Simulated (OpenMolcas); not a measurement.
# A workflow on SiF4 (silicon tetrafluoride)

Aim: a series of 15 runs (HF/ANO-RCC-MB, CASSCF(2,2)/ANO-RCC-VDZP, SC-NEVPT2(2,2)/ANO-RCC-VDZP, CASPT2(2,2)/ANO-RCC-VDZP, MC-PDFT[tLSDA](2,2)/ANO-RCC-VDZP, MC-PDFT[ftLSDA](2,2)/ANO-RCC-VDZP, MC-PDFT[ftPBE](2,2)/ANO-RCC-VDZP, MC-PDFT[tPBE](2,2)/ANO-RCC-VDZP, and more) of F4Si. 

The results are computed with OpenMolcas 26.06.

1 further run of the same task is left out (it didn't finish).

## 1. The structure to begin with

SiF4 has 5 atoms, charge 0, and is taken as a singlet. SMILES: `F[Si](F)(F)F`. The shape is that of a PBE0-D4/def2-TZVP optimisation.

Bond lengths: F1–Si2 1.562 Å, Si2–F3 1.562 Å, Si2–F4 1.562 Å, Si2–F5 1.562 Å. Angles: F1–Si2–F3 109.5°, F1–Si2–F4 109.5°, F1–Si2–F5 109.5°, F3–Si2–F4 109.5°, F3–Si2–F5 109.5°, F4–Si2–F5 109.5°.

## 2. A single-point energy at HF/ANO-RCC-MB (DKH2) (run 1)

The input, step1.input:

```
&GATEWAY
  XBAS
  F.ANO-RCC-MB
  Si.ANO-RCC-MB
  End of Basis
  ZMAT
  F1
  Si2 1 1.561773
  F3 2 1.561777 1 109.46955
  F4 2 1.561773 1 109.472 3 -120.00035
  F5 2 1.561779 1 109.47197 3 120.00071
  End of ZMAT

&SEWARD
  Relativistic=R02E00

&SCF
  PrOrbitals=0

&LOCALISATION
  Occupied
  Freeze
  Pipek-Mezey

&LOCALISATION
  FileOrb=$Project.LocOrb
  Virtual
  Pipek-Mezey
```

On the command line:

```bash
$ export MOLCAS_MEM=1860
$ pymolcas step1.input > step1.log
```

What it wrote (excerpt; [...] marks lines left out):

```text
--- Start Module: gateway ---
[...]
--- Stop Module: gateway /rc=_RC_ALL_IS_WELL_ ---
[...]
      Basis functions           29
[...]
       Convergence after   8 Iterations
[...]
::    Total SCF energy                               -687.5980017237
[...]
      Total spin, S                                     0.0000000000
[...]
      Total electronic charge=   50.000000
      Total            charge=   -0.000000
[...]
      Dipole Moment (debye):
      Origin of the operator (angstrom)=   -0.0000    0.0000    1.5618
                   X=  2.1967E-06               Y=  1.9231E-06               Z=  3.2459E-06           Total=  4.3658E-06
      Quadrupole Moment (debye*angstrom):
[...]
--- Start Module: localisation ---
[...]
--- Stop Module: localisation /rc=_RC_ALL_IS_WELL_ ---
--- Start Module: localisation ---
[...]
--- Stop Module: localisation /rc=_RC_ALL_IS_WELL_ ---
[...]
```

Wall time 2.3 s (1 thread of Arm Neoverse V2, shared host); peak memory 0.38 GiB.

## 3. The vertical excitations at CASSCF(2,2)/ANO-RCC-VDZP (DKH2, RICD fitting, 2 states averaged) (run 2)

The input, step2.inp:

```
* F4Si CASSCF

&gateway
  xbas
  F.ANO-RCC-MB
  Si.ANO-RCC-MB
  End of Basis
  zmat
  F1
  Si2 1 1.561773
  F3 2 1.561777 1 109.46955
  F4 2 1.561773 1 109.472 3 -120.00035
  F5 2 1.561779 1 109.47197 3 120.00071
  End of ZMAT

&seward
  relativistic
  R02E00

&rasscf
  fileorb
  $CurrDir/step1.LocOrb
  alter
  1
  1 22 25
  spin
  1
  nactel
  2 0 0
  inactive
  24
  ras2
  2
  ciroot
  2 2 1
  orblisting
  Nothing
>>> COPY $Project.RunFile RUNFIL1
>>> COPY $Project.RasOrb INPORB

&gateway
  xbas
  F.ANO-RCC-VDZP
  Si.ANO-RCC-VDZP
  End of Basis
  zmat
  F1
  Si2 1 1.561773
  F3 2 1.561777 1 109.46955
  F4 2 1.561773 1 109.472 3 -120.00035
  F5 2 1.561779 1 109.47197 3 120.00071
  End of ZMAT
  ricd

&seward
  relativistic
  R02E00
>>> COPY $Project.RunFile RUNFIL2

&expbas

&rasscf
  fileorb
  $Project.ExpOrb
  spin
  1
  nactel
  2 0 0
  inactive
  24
  ras2
  2
  ciroot
  2 2 1
  orblisting
  NoCore
  orbappear
  Compact
```

On the command line:

```bash
$ export MOLCAS_MEM=1860
$ pymolcas step2.inp > step2.log
```

What it wrote (excerpt; [...] marks lines left out):

```text
--- Start Module: gateway ---
[...]
--- Stop Module: gateway /rc=_RC_ALL_IS_WELL_ ---
[...]
      Basis functions           29
[...]
      Number of active orbitals                  2
[...]
      Spin quantum number                      0.0
[...]
      Active orbitals                            2
[...]
      Number of CSFs                             3
[...]
      Number of root(s) required                 2
[...]
      Convergence after102 iterations
[...]
      printout of CI-coefficients larger than  0.05 for root  1
      energy=    -687.587646
      conf/sym  11     Coeff  Weight
             1  20   0.99990 0.99981
[...]
      Natural orbitals and occupation numbers for root  1
      sym 1:   1.999611   0.000389
      Natural orbitals and occupation numbers for root  2
      sym 1:   1.000487   0.999513
      ************************************************************************************************************************
      *                                                    Final results                                                     *
[...]
::    RASSCF root number  1 Total energy:   -687.58764631
::    RASSCF root number  2 Total energy:   -687.13983392
[...]
      Basis functions           74
[...]
--- Start Module: expbas ---
[...]
--- Stop Module: expbas /rc=_RC_ALL_IS_WELL_ ---
--- Start Module: rasscf ---
[...]
      Convergence after 18 iterations
[...]
      Natural orbitals and occupation numbers for root  1
      sym 1:   1.999836   0.000164
      Natural orbitals and occupation numbers for root  2
      sym 1:   1.000162   0.999838
      ************************************************************************************************************************
      *                                                    Final results                                                     *
[...]
::    RASSCF root number  1 Total energy:   -688.02896417
::    RASSCF root number  2 Total energy:   -687.56152862
[...]
      Total electronic charge=   50.000000
      Total            charge=   -0.000000
[...]
      Dipole Moment (debye):
      Origin of the operator (angstrom)=   -0.0000    0.0000    1.5618
                   X= -1.3141E+00               Y=  2.3744E+00               Z=  9.5670E-01           Total=  2.8775E+00
      Quadrupole Moment (debye*angstrom):
[...]
--- Stop Module: rasscf /rc=_RC_ALL_IS_WELL_ ---
[...]
```

Wall time 11 s (1 thread of Arm Neoverse V2, shared host); peak memory 0.38 GiB.

## 4. The distorted shape: the excited states at SC-NEVPT2(2,2)/ANO-RCC-VDZP (DKH2, RICD fitting, pt2 variant QD-SC-NEVPT2, 2 states averaged) (run 3)

The input, step3.inp:

```
&GATEWAY
COORD
5
angstrom
F        0.134097      -0.805523       1.359832
Si       0.043932       0.007867      -0.010771
F       -1.033272       1.150562       0.148853
F       -0.508914      -0.985988      -1.131285
F        1.391183       0.608843      -0.365718
BASIS=ANO-RCC-VDZP
GROUP=NoSym
RICD
&SEWARD
&RASSCF
FILEORB=$CurrDir/step2.RasOrb
SPIN=1
NACTEL=2 0 0
INACTIVE=24
RAS2=2
CIROOT=2 2 1
ORBLISTING=NoCore
ORBAPPEAR=Compact
&CASPT2
SC-NEVPT2
MULTISTATE=all
```

On the command line:

```bash
$ export MOLCAS_MEM=1860
$ pymolcas step3.inp > step3.log
```

What it wrote (excerpt; [...] marks lines left out):

```text
--- Start Module: gateway ---
[...]
--- Stop Module: gateway /rc=_RC_ALL_IS_WELL_ ---
[...]
      Basis functions           74
[...]
--- Start Module: rasscf ---
[...]
      Number of active orbitals                  2
[...]
      Spin quantum number                      0.0
[...]
      Active orbitals                            2
[...]
      Number of CSFs                             3
[...]
      Number of root(s) required                 2
[...]
      Convergence after 39 iterations
[...]
      printout of CI-coefficients larger than  0.05 for root  1
      energy=    -688.025687
      conf/sym  11     Coeff  Weight
             1  20   0.99993 0.99986
[...]
      Natural orbitals and occupation numbers for root  1
      sym 1:   1.999843   0.000157
      Natural orbitals and occupation numbers for root  2
      sym 1:   1.011008   0.988992
      ************************************************************************************************************************
      *                                                    Final results                                                     *
[...]
::    RASSCF root number  1 Total energy:   -688.02568703
::    RASSCF root number  2 Total energy:   -687.54438001
[...]
      Total electronic charge=   50.000000
      Total            charge=   -0.000000
[...]
      Dipole Moment (debye):
      Origin of the operator (angstrom)=    0.0087   -0.0037   -0.0008
                   X=  2.9009E+00               Y=  1.7807E+00               Z= -4.1050E-01           Total=  3.4285E+00
      Quadrupole Moment (debye*angstrom):
[...]
--- Stop Module: rasscf /rc=_RC_ALL_IS_WELL_ ---
[...]
--- Start Module: caspt2 ---
[...]
::    QD-PC-NEVPT2 Root  1     Total energy:   -688.92004812
::    QD-PC-NEVPT2 Root  2     Total energy:   -688.43498637
[...]
::    QD-SC-NEVPT2 Root  1     Total energy:   -688.91997445
::    QD-SC-NEVPT2 Root  2     Total energy:   -688.43418695
[...]
--- Stop Module: caspt2 /rc=_RC_ALL_IS_WELL_ ---
[...]
```

It took 9.3 s on 1 thread of Arm Neoverse V2, shared host.

Runs 4 to 14 aren't shown in full; the table further down has their settings and results.

[end of part 1 of 2]
